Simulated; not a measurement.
# Mg3Zn2S5: from a guess to a relaxed structure

Aim: relax a trial structure of Mg3Zn2S5 and see where it ends.

Program: an electronic-structure code. Level of theory: DFT PBE, scalar-relativistic, plane waves, PAW. These are calculated values, not measurements.

### Step 1. The structure to begin with

It takes space group I4/mmm (No. 139, tetragonal). Conventional cell: a = 3.828 Å, b = 3.828 Å, c = 27.069 Å, α = 90.00°, β = 90.00°, γ = 90.00°. Around Mg (site symmetry 4mm) lie 6 S at 2.71 Å. Mg (site symmetry 4/mmm) is surrounded by 6 S at 2.71 Å. Around Zn (site symmetry 4mm) lie 6 S at 2.71 Å. S (site symmetry 4mm) is surrounded by 5 Mg at 2.71 Å and 1 Zn at 2.71 Å. S (site symmetry 4mm) is surrounded by 4 Zn at 2.71 Å and 2 Mg at 2.71 Å. S (site symmetry 4/mmm) has 4 Mg at 2.71 Å and 2 Zn at 2.71 Å in its first shell of neighbours.

Coordinates:

```cif
data_structure
_symmetry_space_group_name_H-M 'I4/mmm'
_symmetry_Int_Tables_number 139
_cell_length_a 3.8282
_cell_length_b 3.8282
_cell_length_c 27.0694
_cell_angle_alpha 90.000
_cell_angle_beta 90.000
_cell_angle_gamma 90.000
_cell_volume 396.70
loop_
_atom_site_label
_atom_site_type_symbol
_atom_site_symmetry_multiplicity
_atom_site_Wyckoff_symbol
_atom_site_fract_x
_atom_site_fract_y
_atom_site_fract_z
_atom_site_occupancy
Mg1 Mg 4 e 0.00000 0.00000 0.20000 1
Mg2 Mg 2 a 0.00000 0.00000 0.00000 1
Zn1 Zn 4 e 0.50000 0.50000 0.10000 1
S1 S 4 e 0.50000 0.50000 0.20000 1
S2 S 4 e 0.50000 0.50000 0.40000 1
S3 S 2 b 0.50000 0.50000 0.00000 1
```

The start is an ordering of an alloy on its end members' structure types: elements ordered on the sites of the MgS type, Zn/Mg on Mg (I4/mmm, No. 139).

### Step 2. Probe: one point on a coarse mesh

File input.yaml:

```yaml
crystal:
  lattice:
    - [-1.91409805, 1.91409805, 13.53471712]
    - [1.91409805, -1.91409805, 13.53471712]
    - [1.91409805, 1.91409805, -13.53471712]
  atoms:
    - { symbol: Mg, position: [0.2, 0.2, 0.0] }
    - { symbol: Mg, position: [0.8, 0.8, 0.0] }
    - { symbol: Mg, position: [0.0, 0.0, 0.0] }
    - { symbol: Zn, position: [0.6, 0.6, 0.0] }
    - { symbol: Zn, position: [0.4, 0.4, 0.0] }
    - { symbol: S, position: [0.7, 0.7, 0.0] }
    - { symbol: S, position: [0.3, 0.3, 0.0] }
    - { symbol: S, position: [0.9, 0.9, 0.0] }
    - { symbol: S, position: [0.5, 0.5, 0.0] }
    - { symbol: S, position: [0.1, 0.1, 0.0] }
basis:
  ecutwfc: 420
kpoints:
  mp_grid: { grid: [6, 6, 6] }
hamiltonian:
  xc: pbe
scf:
  occupations: { method: gaussian, width: 0.1 }
  lower_state_search: "off"
output:
  forces: true
  stress: true
  eigenvalues: true
```

Started as:

```sh
dft run input.yaml --threads 4 --pin off --max-ram 8192MiB --backend cpu --events-out ev --progress --plain --runs-dir out
```

The program printed, shortened:

```text
Warning: RAYON_NUM_THREADS=4 ignored (pool sized by the plan → 4); use --threads N
[...]
Pseudopotentials: kind: paw
Pseudopotential: Mg, paw, valence charge 10, recommended cutoff 420 eV (normal), Mg.paw
Pseudopotential: Zn, paw, valence charge 12, recommended cutoff 420 eV (normal), Zn.paw
Pseudopotential: S, paw, valence charge 6, recommended cutoff 420 eV (normal), S.paw
Functional definition: PBE
[...]
Crystal: 10 atoms, lattice volume = 198.352 Å³
Basis set: ecut = 420 eV, 3865 PW (Γ), FFT grids on a1+a3, a2+a3, a3, exchange–correlation on 54×54×192 points (8 copies of the dense FFT grid, shifted against one another)
Bands: 52, of which v1, the nominal top of the filled ones, is band 42 counted from 1 (41 counted from 0)
[...]
Entropy (-TS):   -0.000009 eV (-0.001 meV/atom)
Fermi energy:    5.680757 eV
[...]
--- Forces (eV/Å), atoms counted from 1 ---
  atom   1  Mg     0.00000000    -0.00000000    -0.10436072
  atom   2  Mg     0.00000000    -0.00000000     0.10436072
  atom   3  Mg     0.00000000     0.00000000     0.00000000
  atom   4  Zn     0.00000000    -0.00000000     0.00452057
  atom   5  Zn     0.00000000     0.00000000    -0.00452057
  atom   6  S      0.00000000     0.00000000    -0.17136351
  atom   7  S      0.00000000     0.00000000     0.17136351
  atom   8  S     -0.00000000    -0.00000000    -0.02151619
[...]
--- Stress (GPa, compression-positive) ---
       -7.745355      -0.000000       0.000000
       -0.000000      -7.745355       0.000000
        0.000000       0.000000      -7.674379
  P = ⅓ Tr σ = -7.7217 GPa (-77.217 kbar)
--- Band table (eV; the first three rows and the last of 30) ---
[...]
```

It took 14 s on 4 threads of Intel Xeon at 2.50GHz (Skylake/Cascade Lake), shared host; peak memory 0.7 GiB.

The probe gives pressure -7.7 GPa, largest force 0.17 eV/Å, gap on this mesh 0.50 eV. A guess like this is first relaxed loosely on the coarse mesh.

### Step 3. A loose first relaxation

Edit input.yaml of step 2 so:

```diff
@@ -29 +29,6 @@
   eigenvalues: true
+relax:
+  adjacent_minimum: "off"
+  f_tol: 0.04
+  max_steps: 70
+  cell: { stress_tol: 0.4 }
```

Started as:

```sh
dft run input.yaml --threads 4 --pin off --max-ram 8192MiB --backend cpu --events-out ev --progress --plain --runs-dir out
```

The program printed:

```text
Warning: RAYON_NUM_THREADS=4 ignored (pool sized by the plan → 4); use --threads N
basis.fft_grid_basis auto: the FFT boxes are laid along the combinations [[1, 0, 1], [0, 1, 1], [0, 0, 1]] of the cell's own vectors, 3.828, 3.828 and 13.803 Å long. The dense box has 27×27×96 points. Along the cell's own vectors, as sized, it would have 96×96×96, 12.64 times as many. Of the 16 symmetry operations that the crystal satisfies within crystal.symmetry.tolerance (time reversal apart; of a slab, those that keep its plane) the dense box along the cell's own vectors carries 16, and the one as laid loses 12 of those. basis.fft_grid_basis: typed keeps the cell's own vectors: state it where this run's energies or levels are differenced outside the engine with another run's, or held beside a run that keeps those vectors.
Engine: dft, x86_64-unknown-linux-gnu
[... 5 set-up lines as earlier in the session ...]
  parameter kappa = 0.804
  parameter beta = 0.06672455060314922
  exchange = pbe_x(kappa = kappa, mu = beta*pi^2/3)
  correlation = pbe_c(beta = beta)
Crystal: 10 atoms, lattice volume = 198.352 Å³
Basis set: ecut = 420 eV, 3865 PW (Γ), FFT grids on a1+a3, a2+a3, a3, exchange–correlation on 54×54×192 points (8 copies of the dense FFT grid, shifted against one another)
Bands: 52, of which v1, the nominal top of the filled ones, is band 42 counted from 1 (41 counted from 0)
Symmetry: 16 space group operations
Space group: I4/mmm (ITA 139), of the structure as read, at distance tolerance 5.8e-5 Å
k-points: 30 of 216
Non-local potential: Mg, projectors of the file, l = 0: 3, l = 1: 2, l = 2: 1
Non-local potential: Zn, projectors of the file, l = 0: 2, l = 1: 2, l = 2: 3, l = 3: 1
Non-local potential: S, projectors of the file, l = 0: 2, l = 1: 2, l = 2: 2
PAW form: soft (Blöchl's): semilocal exchange-correlation on the pseudo side does not see the compensation charge
PAW one-centre angular grid: Mg, 110 points (default); XC on 64 Gauss nodes
PAW one-centre angular grid: Zn, 590 points (default); XC on 64 Gauss nodes
PAW one-centre angular grid: S, 110 points (default); XC on 64 Gauss nodes
Initial density: superposition of atomic densities (neutral atoms: chi_scale 0, normalization atom), corrected by the library's trained network
Initial wavefunctions: pseudopotential atomic-orbital guess
Functional: x = pbe(κ = 0.804, μ = 0.2195149727645171), c = pbe(β = 0.06672455060314922)
SCF iter   1: F=—  HF=-16929.683045 eV  |F-HF|=—  |Δ(HF+E_count)|=         —  Δρ=9.71e-4  dr2=1.13e-2  ethr=1.77e-3  ⟨swp⟩=12.4  Hψ=7715  notcnv=0  defer=10
preconditioner: auto → Resta (q_TF=auto, 2.364 Å⁻¹)  ε∞=5.3  [insulator: Δε(μ)=0.498 eV  Ē_g=9.814 eV  σ=0.100 eV  W_gap=1.00  n_scr=46 (ndim 8)  ℏωp=20.4 eV  f_vac=0.000  D(μ)=0.00/eV (n_scr^D=0)  ε∞_Penn≈5.3]
SCF iter   2: F=—  HF=-16929.680232 eV  |F-HF|=—  |Δ(HF+E_count)|=   2.81e-3  Δρ=6.49e-4  dr2=2.25e-3  ethr=1.35e-5  ⟨swp⟩=2.2  Hψ=2429  notcnv=0  defer=16
SCF iter   3: F=—  HF=-16929.679928 eV  |F-HF|=—  |Δ(HF+E_count)|=   3.03e-4  Δρ=2.82e-4  dr2=2.83e-4  ethr=2.68e-6  ⟨swp⟩=2.0  Hψ=2171  notcnv=0  defer=16
SCF iter   4: F=—  HF=-16929.679874 eV  |F-HF|=—  |Δ(HF+E_count)|=   5.45e-5  Δρ=2.03e-4  dr2=5.62e-5  ethr=3.37e-7  ⟨swp⟩=2.0  Hψ=2199  notcnv=0  defer=16
SCF iter   5: F=—  HF=-16929.679881 eV  |F-HF|=—  |Δ(HF+E_count)|=   6.89e-6  Δρ=4.86e-5  dr2=5.34e-6  ethr=6.69e-8  ⟨swp⟩=2.0  Hψ=2157  notcnv=0  defer=16
SCF iter   6: F=—  HF=-16929.679882 eV  |F-HF|=—  |Δ(HF+E_count)|=   1.26e-6  Δρ=1.68e-5  dr2=7.25e-7  ethr=6.36e-9  ⟨swp⟩=2.0  Hψ=2011  notcnv=0  defer=16
SCF iter   7: F=-16929.679883 eV  HF=-16929.679883 eV  |F-HF|=1.33e-8  |Δ(HF+E_count)|=   3.48e-7  Δρ=3.26e-6  dr2=1.97e-8  ethr=1.19e-10  ⟨swp⟩=10.2  Hψ=7226  notcnv=0
SCF 1 converged in 7 iterations: F = -16929.679883 eV  dr2 = 1.97e-8
relax step   1: F+E_penalty+E_count = -16929.67988252 eV  Δ(F+E_penalty+E_count) = +0.000e0 eV  max|allowed force component| = 1.714e-1 eV/Å  Δτ_max = 0.0000 Å  P = -7.722 GPa  Ω = 198.352 Å³  (7 SCF iters, dr2 threshold 1.00e-7 eV, accepted)
Crystal: 10 atoms, lattice volume = 170.814 Å³
Basis set: ecut = 420 eV, 3319 PW (Γ), FFT grids on a1+a3, a2+a3, a3, exchange–correlation on 54×54×192 points (8 copies of the dense FFT grid, shifted against one another)
Initial density: handed on by an earlier stage of this run
Initial wavefunctions: those handed on with the density
iter 1 solved again at ethr=9.44e-5 eV; its pass at ethr=3.10e-3 eV (dr2=7.93e-2 eV) is discarded
SCF iter   1: F=—  HF=-16930.366492 eV  |F-HF|=—  |Δ(HF+E_count)|=         —  Δρ=4.70e-3  dr2=7.78e-2  ethr=9.44e-5  ⟨swp⟩=1.5  Hψ=7459  notcnv=0
preconditioner: auto → Resta (q_TF=auto, 2.424 Å⁻¹)  ε∞=5.4  [insulator: Δε(μ)=0.652 eV  Ē_g=10.443 eV  σ=0.100 eV  W_gap=1.00  n_scr=32 (ndim 8)  ℏωp=22.0 eV  f_vac=0.000  D(μ)=0.00/eV (n_scr^D=0)  ε∞_Penn≈5.4]
SCF iter   2: F=—  HF=-16930.344153 eV  |F-HF|=—  |Δ(HF+E_count)|=   2.23e-2  Δρ=2.77e-3  dr2=2.43e-2  ethr=9.26e-5  ⟨swp⟩=1.9  Hψ=1655  notcnv=0
SCF iter   3: F=—  HF=-16930.338244 eV  |F-HF|=—  |Δ(HF+E_count)|=   5.91e-3  Δρ=7.90e-4  dr2=1.45e-3  ethr=2.89e-5  ⟨swp⟩=2.2  Hψ=2259  notcnv=0
SCF iter   4: F=—  HF=-16930.338437 eV  |F-HF|=—  |Δ(HF+E_count)|=   1.92e-4  Δρ=8.32e-4  dr2=7.18e-4  ethr=1.73e-6  ⟨swp⟩=2.1  Hψ=2366  notcnv=0
SCF iter   5: F=—  HF=-16930.338119 eV  |F-HF|=—  |Δ(HF+E_count)|=   3.18e-4  Δρ=1.37e-4  dr2=2.44e-5  ethr=8.55e-7  ⟨swp⟩=2.0  Hψ=2287  notcnv=0
SCF iter   6: F=—  HF=-16930.338133 eV  |F-HF|=—  |Δ(HF+E_count)|=   1.39e-5  Δρ=3.08e-5  dr2=1.60e-6  ethr=2.90e-8  ⟨swp⟩=2.0  Hψ=2383  notcnv=0
SCF iter   7: F=-16930.338134 eV  HF=-16930.338134 eV  |F-HF|=2.18e-9  |Δ(HF+E_count)|=   1.05e-6  Δρ=5.78e-6  dr2=5.45e-8  ethr=1.19e-9  ⟨swp⟩=7.7  Hψ=6856  notcnv=0
SCF 2 converged in 7 iterations: F = -16930.338134 eV  dr2 = 5.45e-8
relax step   2: F+E_penalty+E_count = -16930.33813376 eV  Δ(F+E_penalty+E_count) = -6.583e-1 eV  max|allowed force component| = 3.363e-2 eV/Å  Δτ_max = 0.0339 Å  P = +1.496 GPa  Ω = 170.814 Å³  energy of the carried Pulay correction = +4.444e-3 eV  (7 SCF iters, dr2 threshold 1.00e-6 eV, accepted)
Crystal: 10 atoms, lattice volume = 174.741 Å³
Basis set: ecut = 420 eV, 3431 PW (Γ), FFT grids on a1+a3, a2+a3, a3, exchange–correlation on 54×54×192 points (8 copies of the dense FFT grid, shifted against one another)
iter 1 solved again at ethr=5.19e-6 eV; its pass at ethr=3.10e-3 eV (dr2=4.36e-3 eV) is discarded
SCF iter   1: F=—  HF=-16930.352892 eV  |F-HF|=—  |Δ(HF+E_count)|=         —  Δρ=9.11e-4  dr2=4.32e-3  ethr=5.19e-6  ⟨swp⟩=1.6  Hψ=7296  notcnv=0
preconditioner: auto → Resta (q_TF=auto, 2.415 Å⁻¹)  ε∞=5.4  [insulator: Δε(μ)=0.650 eV  Ē_g=10.377 eV  σ=0.100 eV  W_gap=1.00  n_scr=40 (ndim 8)  ℏωp=21.8 eV  f_vac=0.000  D(μ)=0.00/eV (n_scr^D=0)  ε∞_Penn≈5.4]
SCF iter   2: F=—  HF=-16930.351992 eV  |F-HF|=—  |Δ(HF+E_count)|=   9.00e-4  Δρ=4.93e-4  dr2=9.27e-4  ethr=5.14e-6  ⟨swp⟩=1.6  Hψ=1595  notcnv=0
SCF iter   3: F=—  HF=-16930.351901 eV  |F-HF|=—  |Δ(HF+E_count)|=   9.09e-5  Δρ=1.42e-4  dr2=5.28e-5  ethr=1.10e-6  ⟨swp⟩=2.0  Hψ=1900  notcnv=0
SCF iter   4: F=—  HF=-16930.351908 eV  |F-HF|=—  |Δ(HF+E_count)|=   6.34e-6  Δρ=4.22e-5  dr2=2.95e-6  ethr=6.29e-8  ⟨swp⟩=2.8  Hψ=2703  notcnv=0
SCF iter   5: F=—  HF=-16930.351909 eV  |F-HF|=—  |Δ(HF+E_count)|=   7.58e-7  Δρ=3.30e-5  dr2=1.04e-6  ethr=1.19e-9  ⟨swp⟩=8.0  Hψ=6756  notcnv=0
SCF iter   6: F=-16930.351908 eV  HF=-16930.351908 eV  |F-HF|=2.45e-8  |Δ(HF+E_count)|=   7.24e-7  Δρ=6.55e-6  dr2=6.66e-8  ethr=1.19e-9  ⟨swp⟩=5.0  Hψ=5705  notcnv=0
SCF 3 converged in 6 iterations: F = -16930.351908 eV  dr2 = 6.66e-8
relax step   3: F+E_penalty+E_count = -16930.35190784 eV  Δ(F+E_penalty+E_count) = -1.377e-2 eV  max|allowed force component| = 2.755e-2 eV/Å  Δτ_max = 0.0082 Å  P = -0.329 GPa  Ω = 174.741 Å³  energy of the carried Pulay correction = +3.770e-3 eV  (6 SCF iters, dr2 threshold 1.00e-6 eV, accepted)
Basis set: ecut = 420 eV, 3431 PW (Γ), FFT grids on a1+a3, a2+a3, a3, exchange–correlation on 50×50×180 points (8 copies of the dense FFT grid, shifted against one another)
Initial wavefunctions: pseudopotential atomic-orbital guess (no wavefunctions were taken with the density)
iter 1 solved again at ethr=1.11e-7 eV; its pass at ethr=3.10e-3 eV (dr2=9.37e-5 eV) is discarded
SCF iter   1: F=—  HF=-16930.347870 eV  |F-HF|=—  |Δ(HF+E_count)|=         —  Δρ=1.34e-4  dr2=9.79e-6  ethr=1.11e-7  ⟨swp⟩=3.0  Hψ=11449  notcnv=0
preconditioner: auto → Resta (q_TF=auto, 2.415 Å⁻¹)  ε∞=5.4  [insulator: Δε(μ)=0.643 eV  Ē_g=10.370 eV  σ=0.100 eV  W_gap=1.00  n_scr=40 (ndim 8)  ℏωp=21.8 eV  f_vac=0.000  D(μ)=0.00/eV (n_scr^D=0)  ε∞_Penn≈5.4]
SCF iter   2: F=—  HF=-16930.347870 eV  |F-HF|=—  |Δ(HF+E_count)|=   8.92e-7  Δρ=1.94e-4  dr2=3.28e-5  ethr=1.17e-8  ⟨swp⟩=2.0  Hψ=2320  notcnv=0
SCF iter   3: F=—  HF=-16930.347895 eV  |F-HF|=—  |Δ(HF+E_count)|=   2.45e-5  Δρ=3.55e-5  dr2=9.58e-7  ethr=1.17e-8  ⟨swp⟩=2.0  Hψ=2716  notcnv=0
SCF iter   4: F=—  HF=-16930.347895 eV  |F-HF|=—  |Δ(HF+E_count)|=   4.89e-7  Δρ=6.12e-6  dr2=2.20e-8  ethr=1.14e-9  ⟨swp⟩=2.0  Hψ=2284  notcnv=0
SCF iter   5: F=-16930.347896 eV  HF=-16930.347896 eV  |F-HF|=1.62e-9  |Δ(HF+E_count)|=   1.60e-7  Δρ=1.32e-6  dr2=1.74e-9  ethr=7.62e-12  ⟨swp⟩=7.6  Hψ=6188  notcnv=0
SCF 4 converged in 5 iterations: F = -16930.347896 eV  dr2 = 1.74e-9
relax step   4: F+E_penalty+E_count = -16930.34789562 eV  Δ(F+E_penalty+E_count) = +4.012e-3 eV  max|allowed force component| = 2.758e-2 eV/Å  Δτ_max = 0.0000 Å  P = -0.327 GPa  Ω = 174.741 Å³  stress off target by 3.65e-1 GPa  SCF on the basis re-selected at this cell (its energy is not comparable with the rows above)  (5 SCF iters)
basis re-selected at this cell: Δ(F+E_penalty+E_count) = +4.012e-3 eV, ΔP = +0.001 GPa vs the last step (what re-selecting the basis moved, of the pressure what is left beyond the Pulay correction that the steps carried, after the strain that the cell walked since its last selection, with what the two solves' SCF thresholds leave and, on support functions, any second-order correction that the steps lacked; it is no measure of the basis error at this ecutwfc). The dense FFT grid was sized anew with the basis: this SCF ran on 25×25×90 points, the steps before it on 27×27×96, so part of this shift can come from that change (see relax.cell in the input reference). This SCF's stress stands 3.65e-1 GPa from its target on what of the cell is left free (relax.cell.stress_tol is 4.00e-1 GPa) and its largest allowed force component is 2.76e-2 eV/Å (relax.f_tol is 4.00e-2 eV/Å): within both
SCF converged after 5 iterations
Free energy (F): -16930.347896 eV
Harris-Foulkes:  -16930.347896 eV  (|F-HF|=1.62e-9)
Internal energy: -16930.347895 eV  (E = F + TS)
E sigma→0 (E₀):  -16930.347896 eV
Entropy (-TS):   -0.000000 eV (-0.000 meV/atom)
Fermi energy:    7.281530 eV
--- Per-component energies (eV) ---
  E_band       = -926.452410
  E_kinetic    = 1029.716769
  E_local      = -8743.736628  (includes V_loc(G=0)·N_el)
  E_nonlocal   = 1662.021757
  E_hartree    = 3349.742904
  E_xc         = -849.396981
  E_vxc        = -656.932057  (∫ρ·V_xc dr)
  E_paw        = -7542.761781  (= ΣΔE_a)
  E_vpaw       = -917.008137  (= ΣTr[D̂ρ^β])
  E_aug_tail   = -0.000733  (compensation charges beyond the density's cutoff)
  E_ewald      = -5835.933202
  E_smearing   = -0.000000  (= −TS)
  E_closure    = 0.000000  (closes the sum)
  Σ components = -16930.347896   (vs F -16930.347896, Δ=0.00e0)
--- Forces (eV/Å), atoms counted from 1 ---
  atom   1  Mg     0.00000000    -0.00000000    -0.02757946
  atom   2  Mg     0.00000000     0.00000000     0.02757946
  atom   3  Mg     0.00000000     0.00000000     0.00000000
  atom   4  Zn    -0.00000000     0.00000000     0.00523807
  atom   5  Zn     0.00000000     0.00000000    -0.00523807
  atom   6  S      0.00000000     0.00000000    -0.01840981
  atom   7  S      0.00000000    -0.00000000     0.01840981
  atom   8  S      0.00000000     0.00000000    -0.01036184
  atom   9  S     -0.00000000     0.00000000    -0.00000000
  atom  10  S      0.00000000     0.00000000     0.01036184
  max |Σ_I F_I| component: 1.04e-17 eV/Å
--- Stress (GPa, compression-positive) ---
       -0.308132      -0.000000       0.000000
       -0.000000      -0.308132       0.000000
        0.000000      -0.000000      -0.365347
  P = ⅓ Tr σ = -0.3272 GPa (-3.272 kbar)
--- Band table (eV; the first three rows and the last of 30) ---
  k-point 0: bands = ["-68.0466", "-68.0464", "-67.9200", "-34.8044", "-34.8016", "-34.7992", "-34.7992", "-34.7981", "-34.7981", "-34.6741", "-34.6735", "-34.6735", "-6.1132", "-5.6686", "-5.5190", "-4.6154", "-4.6084", "0.7787", "0.8660", "0.8669", "0.9459", "0.9534", "0.9536", "0.9972", "0.9972", "1.0091", "1.0091", "2.8055", "2.9089", "4.6906", "4.7588", "5.0511", "5.0511", "5.0910", "5.0910", "5.9332", "5.9332", "6.0560", "6.0560", "6.6594", "6.6706", "6.6706", "7.9396", "8.9108", "10.3561", "11.4511", "11.5365", "11.9411", "12.1080", "12.9509", "13.7348", "13.9959"]
  k-point 1: bands = ["-68.0465", "-68.0464", "-67.9199", "-34.8041", "-34.8021", "-34.8000", "-34.7994", "-34.7991", "-34.7988", "-34.6743", "-34.6743", "-34.6740", "-5.7463", "-5.3474", "-5.2302", "-4.5071", "-4.4963", "0.7618", "0.7846", "0.8351", "0.8908", "0.8932", "0.9175", "0.9487", "0.9742", "0.9903", "0.9992", "2.8105", "2.8770", "3.4411", "3.8304", "4.2652", "4.2682", "4.8654", "4.8931", "5.1239", "5.2767", "5.3549", "6.1613", "6.1635", "6.4522", "6.9317", "10.0382", "10.5386", "11.9299", "12.5782", "12.7576", "13.2271", "13.2597", "13.5094", "13.5470", "13.7110"]
  k-point 2: bands = ["-68.0464", "-68.0463", "-67.9198", "-34.8033", "-34.8026", "-34.8016", "-34.8011", "-34.8002", "-34.8002", "-34.6759", "-34.6758", "-34.6738", "-4.9102", "-4.7000", "-4.6205", "-4.3923", "-4.3871", "0.7587", "0.7682", "0.8688", "0.9064", "0.9093", "0.9216", "0.9474", "0.9994", "1.0042", "1.0816", "2.6594", "2.9166", "3.0904", "3.1075", "3.2875", "3.4384", "3.4904", "4.2219", "4.3662", "5.0749", "5.3168", "5.3169", "5.3602", "5.6168", "5.9314", "8.8455", "9.9365", "10.8875", "11.6253", "12.1895", "12.3091", "13.1053", "13.6511", "13.7222", "13.9947"]
  k-point 29: bands = ["-68.0466", "-68.0464", "-67.9200", "-34.8044", "-34.8016", "-34.7992", "-34.7992", "-34.7981", "-34.7981", "-34.6741", "-34.6735", "-34.6735", "-5.9998", "-5.9557", "-5.1047", "-5.0411", "-4.4236", "0.7064", "0.8660", "0.8669", "0.9534", "0.9536", "0.9968", "0.9968", "1.0095", "1.0095", "1.0735", "2.4127", "3.6245", "3.8029", "4.9353", "4.9353", "5.3620", "5.3620", "5.5618", "5.5618", "5.8027", "5.9240", "6.4517", "6.4517", "6.4901", "6.4901", "8.0518", "9.2725", "10.5834", "11.1584", "11.2039", "11.4917", "12.1136", "12.6563", "14.5696", "14.8847"]
--- Relaxed structure (3 steps of the walk, 3 accepted, 1 SCFs on fresh bases) ---
  F+E_penalty+E_count = -16930.34789562 eV   max|allowed force component| = 2.758e-2 eV/Å   (the final SCF, on the basis selected at the relaxed cell)
  cell:  # Å, volume = 174.7413 Å³
    - [-1.8348077942494656, 1.8348077942494656, 12.976403395074193]
    - [1.8348077942494656, -1.8348077942494656, 12.976403395074193]
    - [1.8348077942494656, 1.8348077942494656, -12.976403395074193]
  atoms:
    - { symbol: Mg, position: [0.1992386660051159, 0.1992386660051159, -1.0862201604971353e-34] }
    - { symbol: Mg, position: [0.8007613339948841, 0.8007613339948841, -7.143935660468987e-35] }
    - { symbol: Mg, position: [-1.9225264856995126e-20, -1.9225264856995574e-20, -2.0823239463726246e-34] }
    - { symbol: Zn, position: [0.5995351239168782, 0.5995351239168782, -2.1135120961956317e-33] }
    - { symbol: Zn, position: [0.4004648760831214, 0.4004648760831214, -2.1242903905303047e-33] }
    - { symbol: S, position: [0.6988292743423673, 0.6988292743423673, -1.2882496239113636e-33] }
    - { symbol: S, position: [0.30117072565763264, 0.30117072565763264, 1.10818825125696e-33] }
    - { symbol: S, position: [0.9003599037650765, 0.9003599037650765, 2.3307073708843825e-33] }
    - { symbol: S, position: [0.49999999999999994, 0.49999999999999994, -9.003068632720171e-35] }
    - { symbol: S, position: [0.0996400962349234, 0.0996400962349234, 2.7025088753148396e-33] }
```

Run time: 46 s. Hardware: 4 threads of Intel Xeon at 2.50GHz (Skylake/Cascade Lake), shared host; peak memory 0.73 GiB.

Relaxation path:

```
step  energy from step 1 (eV/cell)  largest force component (eV/Å)  pressure (GPa)  volume (Å³)
   1                        0.0000                          0.1714           -7.72       198.35
   2                       -0.6583                          0.0336            1.50       170.81
   3                       -0.6720                          0.0276           -0.33       174.74
   4                       -0.6680                          0.0276           -0.33       174.74
```

Step 1 is the start. Step 4 repeats the geometry before it on a plane-wave basis chosen anew for that cell, so its energy need not be comparable with the rows above.

Lengths and angles in the start's conventional setting:

|  | before | after | change |
| --- | --- | --- | --- |
| a (Å) | 3.828 | 3.670 | -4.1 % |
| b (Å) | 3.828 | 3.670 | -4.1 % |
| c (Å) | 27.069 | 25.953 | -4.1 % |
| volume (Å³/atom) | 19.84 | 17.47 | -11.9 % |
| shortest distance (Å) | 2.707 | 2.577 | -4.8 % |
| space group (0.01 Å) | I4/mmm | I4/mmm | same |

The run keeps the 16 symmetry operations of the start, so it could not have lowered the symmetry.

(Continued in part 2 of 2.)
